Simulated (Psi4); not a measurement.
**SAPT2+/cc-pVDZ (density fitting, density fitting for correlation, fragments set) run of BCNClO− (SMILES O=BCl.[C-]#N)**

We compute the interaction energy of BCNClO−. 

The calculation is run with Psi4 1.11.

5 further runs of the same task are left out: 5 set aside as unsound or not needed. Runs told in other sessions of the task aren't counted.

### 1 The structure to begin with

BCNClO− has 5 atoms, charge -1, and is taken as a singlet. As SMILES, `O=BCl.[C-]#N`. The parts were moved apart from a relaxed complex, to 1.8 times its contact distance, each keeping its shape in the complex.

Bond lengths: O1–B2 1.235 Å, B2–Cl3 1.955 Å, C4–N5 1.170 Å. Angles: O1–B2–Cl3 122.7°. A long bond or contact: B2–N5 2.619 Å.

### 2 The interaction energy at SAPT2+/cc-pVDZ (density fitting, density fitting for correlation, fragments set)

job.in

```
memory 1.6 GB

molecule molecule1 {
  0 1
  O     -0.018810     1.508000     0.921130
  B     -0.196530     0.487170     0.248690
  Cl    -1.936790     0.005940    -0.500010
  --
  -1 1
  C      2.283990    -2.193880    -0.755700
  N      1.534100    -1.356270    -0.432620
  symmetry c1
  no_reorient
  no_com
}

set {
  basis cc-pVDZ
  scf_type df
  freeze_core true
}

energy('sapt2+')
print_variables()
```

Started as:

```sh
$ psi4 -i job.in -o job.out -n 1
```

job.out:

```text
[...]
  Running in c1 symmetry.
[...]
  Nuclear repulsion =  137.975823679808855
[...]
  Multiplicity = 1
[...]
  Nalpha       = 22
  Nbeta        = 22
[...]
    Number of basis functions: 74
[...]
   @DF-RHF iter   1:  -651.24092462268300   -1.88045e+00   8.46854e-03 ADIIS/DIIS
[...]
   @DF-RHF iter  11:   -92.30365426223713   -2.31637e-12   1.82317e-09 DIIS
[...]
    Orbital Energies [Eh]
    ---------------------
    Doubly Occupied:
       1A    -15.258697     2A    -10.936382     3A     -0.899490
       4A     -0.313444     5A     -0.166858     6A     -0.166720
       7A     -0.163085
[...]
  @DF-RHF Final Energy:   -92.30365426223713
   => Energetics <=
    Nuclear Repulsion Energy =             19.0002263209022111
    One-Electron Energy =                -166.7984084239071763
    Two-Electron Energy =                  55.4945278407678231
    Total Energy =                        -92.3036542622371314
[...]
 Multipole Moments:
 ------------------------------------------------------------------------------------
     Multipole            Electronic (a.u.)      Nuclear  (a.u.)        Total (a.u.)
 ------------------------------------------------------------------------------------
 L = 1.  Multiply by 2.5417464519 to convert [e a0] to [Debye]
 Dipole X            :        -49.7808911           46.1898954           -3.5909957
 Dipole Y            :         46.1543442          -42.8158461            3.3384981
 Dipole Z            :         15.4088812          -14.2911294            1.1177518
 Magnitude           :                                                    5.0289352
[...]
    Electrostatics                -40.64742423 [mEh]     -25.50664379 [kcal/mol]    -106.71979760 [kJ/mol]
[...]
    Exchange                       18.81690568 [mEh]      11.80778658 [kcal/mol]      49.40377906 [kJ/mol]
[...]
  Total HF                        -58.32281499 [mEh]     -36.59811894 [kcal/mol]    -153.12652965 [kJ/mol]
  Total SAPT0                     -62.81953101 [mEh]     -39.41985085 [kcal/mol]    -164.93265594 [kJ/mol]
  Total SAPT2                     -51.74311442 [mEh]     -32.46929450 [kcal/mol]    -135.85152820 [kJ/mol]
  Total SAPT2+                    -52.67814388 [mEh]     -33.05603435 [kcal/mol]    -138.30644771 [kJ/mol]
[...]
Warning! sapt2+ does not have an associated derived wavefunction. The returned wavefunction is the dimer SCF wavefunction.
[...]
```

It took 5.7 s on 1 thread of Intel Xeon at 2.60GHz (Ice Lake), shared host; peak memory 0.32 GiB.

### 3 Results

At SAPT2+/cc-pVDZ (density fitting, density fitting for correlation, fragments set):

| quantity | value |
| --- | --- |
| interaction energy | -138.31 kJ/mol |
